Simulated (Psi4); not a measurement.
**[SnH3]− (SMILES [H][Sn-]([H])[H]): CISD/def2-TZVP (core potential, opdm yes)**

What is the energy difference between two shapes of [SnH3]− at CISD/def2-TZVP (core potential, opdm yes)? 

The calculation is run with Psi4 1.11.

2 further runs of the same task are left out: 1 that didn't finish, 1 set aside as unsound or not needed.

### 1 The structure to begin with

The species is [SnH3]− (4 atoms), meant as a singlet with charge -1. As SMILES, `[H][Sn-]([H])[H]`. Geometry: a GFN2-xTB relaxation, a rough one for these elements and not checked as a minimum.

Bond lengths: Sn1–H2 1.948 Å, Sn1–H3 1.948 Å, Sn1–H4 1.949 Å. Angles: H2–Sn1–H3 93.3°, H2–Sn1–H4 93.4°, H3–Sn1–H4 93.5°.

### 2 Energy and one-electron properties at CISD/def2-TZVP (core potential, opdm yes)

Contents of h3sn.inp:

```
memory 1600 MB

molecule {
  -1 1
  Sn    -0.01205645     0.01082813     1.49603948
  H      3.09497455    -0.06349480    -0.47554958
  H     -1.48694990     2.70705157    -0.52989810
  H     -1.59594930    -2.65438490    -0.49059180
  units bohr
}

set globals {
  basis           def2-TZVP
  scf_type        pk
  num_frozen_docc 4
  opdm            true
}

E, wfn = energy("cisd", return_wfn=True)
oeprop(wfn, "ESP_AT_NUCLEI", "DIPOLE", "NO_OCCUPATIONS", title="CISD")
print_variables()
```

On the command line:

```sh
$ psi4 -n 1 h3sn.inp h3sn.out
```

h3sn.out, cut to the lines that bear on the results:

```text
[...]
    !!!  WARNING: ECP capability is in beta. Please check occupations closely.  !!!
[...]
  Running in c1 symmetry.
[...]
  Nuclear repulsion =   18.488599683521318
[...]
  Multiplicity = 1
[...]
  Nalpha       = 13
  Nbeta        = 13
[...]
    Number of basis functions: 68
[...]
 WARNING: Atomic UHF is not converging! Try casting from a smaller basis or call Rob at CCMST.
   -------------------------
[...]
   @RHF iter   1:  -214.93880436084606   -1.62382e+00   6.80244e-03 DIIS/ADIIS
[...]
   @RHF iter  11:  -215.06560145719104   -2.24532e-12   2.66230e-09 DIIS
[...]
    Orbital Energies [Eh]
    ---------------------
    Doubly Occupied:
       1A     -5.631443     2A     -3.820148     3A     -3.820141
       4A     -3.816460     5A     -1.086698     6A     -1.086698
       7A     -1.082053     8A     -1.082040     9A     -1.079331
      10A     -0.395620    11A     -0.190428    12A     -0.190293
      13A     -0.092856
[...]
  @RHF Final Energy:  -215.06560145719104
   => Energetics <=
    Nuclear Repulsion Energy =             18.4885996835213184
    One-Electron Energy =                -420.3599843352202470
    Two-Electron Energy =                 186.8057831945078817
    Total Energy =                       -215.0656014571910362
[...]
      * SCS-MP2 total energy:                 -215.384315100720
[...]
      * MP2 total energy:                     -215.404917134168
[...]
      * CISD total energy:                    -215.386487491435
[...]
 Multipole Moments:
 ------------------------------------------------------------------------------------
     Multipole            Electronic (a.u.)      Nuclear  (a.u.)        Total (a.u.)
 ------------------------------------------------------------------------------------
 L = 1.  Multiply by 2.5417464519 to convert [e a0] to [Debye]
 Dipole X            :         -0.0456966            0.0383562           -0.0073404
 Dipole Y            :          0.0417722           -0.0344349            0.0073373
 Dipole Z            :          5.7022966           -4.7576070            0.9446896
 Magnitude           :                                                    0.9447466
[...]
```

Wall time 6.6 s (1 thread of Intel Xeon Platinum 8488C (Sapphire Rapids), shared host); peak memory 0.34 GiB.

### 3 The distorted shape, same level

Contents of h3sn.in:

```
memory 1600 MB

molecule geom {
  -1 1
  Sn     0.033844    -0.020061     0.611215
  H      1.705973     0.028526    -0.310446
  H     -0.781705     1.453327    -0.182029
  H     -0.783292    -1.413321    -0.253350
}

set {
  basis           def2-TZVP
  reference       rhf
  scf_type        pk
  num_frozen_docc 4
  opdm            true
}

e, wfn = energy("cisd", return_wfn=True)
oeprop(wfn, "ESP_AT_NUCLEI", "DIPOLE", "NO_OCCUPATIONS")
```

On the command line:

```sh
$ psi4 -n 1 h3sn.in h3sn.out
```

h3sn.out, cut to the lines that bear on the results:

```text
[...]
    !!!  WARNING: ECP capability is in beta. Please check occupations closely.  !!!
[...]
  Running in c1 symmetry.
[...]
  Nuclear repulsion =   19.256938629724843
[...]
  Multiplicity = 1
[...]
  Nalpha       = 13
  Nbeta        = 13
[...]
    Number of basis functions: 68
[...]
 WARNING: Atomic UHF is not converging! Try casting from a smaller basis or call Rob at CCMST.
   -------------------------
[...]
   @RHF iter   1:  -214.93697430816908   -1.58931e+00   6.95508e-03 ADIIS/DIIS
[...]
   @RHF iter  11:  -215.06992184961305   -1.22213e-12   4.25314e-09 DIIS
[...]
    Orbital Energies [Eh]
    ---------------------
    Doubly Occupied:
       1A     -5.623301     2A     -3.812185     3A     -3.811873
       4A     -3.808963     5A     -1.079583     6A     -1.079425
       7A     -1.074177     8A     -1.074165     9A     -1.072056
      10A     -0.407485    11A     -0.212067    12A     -0.202342
      13A     -0.071779
[...]
  @RHF Final Energy:  -215.06992184961305
   => Energetics <=
    Nuclear Repulsion Energy =             19.2569386297248428
    One-Electron Energy =                -421.9949183469879017
    Two-Electron Energy =                 187.6680578676499920
    Total Energy =                       -215.0699218496130527
[...]
      * SCS-MP2 total energy:                 -215.388736541239
[...]
      * MP2 total energy:                     -215.409984162233
[...]
      * CISD total energy:                    -215.391459370270
[...]
 Multipole Moments:
 ------------------------------------------------------------------------------------
     Multipole            Electronic (a.u.)      Nuclear  (a.u.)        Total (a.u.)
 ------------------------------------------------------------------------------------
 L = 1.  Multiply by 2.5417464519 to convert [e a0] to [Debye]
 Dipole X            :         -0.1622474            0.0592605           -0.1029869
 Dipole Y            :         -0.2573257            0.1933809           -0.0639448
 Dipole Z            :          4.3436799           -3.8753851            0.4682948
 Magnitude           :                                                    0.4837306
[...]
```

Wall time 6.9 s (1 thread of Intel Xeon Platinum 8488C (Sapphire Rapids), shared host); peak memory 0.34 GiB.

### 4 Results

Level: CISD/def2-TZVP (core potential, opdm yes), 4 core orbitals frozen.

| quantity | value |
| --- | --- |
| first shape: total energy | -215.38649 Eh |
| first shape: correlation energy (4 core orbitals frozen) | -320.9 mEh |
| distorted shape: total energy | -215.39146 Eh |
| distorted shape: correlation energy (4 core orbitals frozen) | -321.5 mEh |
| energy change with the atoms displaced | -0.135 eV |

What this shows: With the atoms displaced the energy falls by 0.14 eV (13.1 kJ/mol). The first shape isn't relaxed at this level, so the change isn't measured from a minimum.
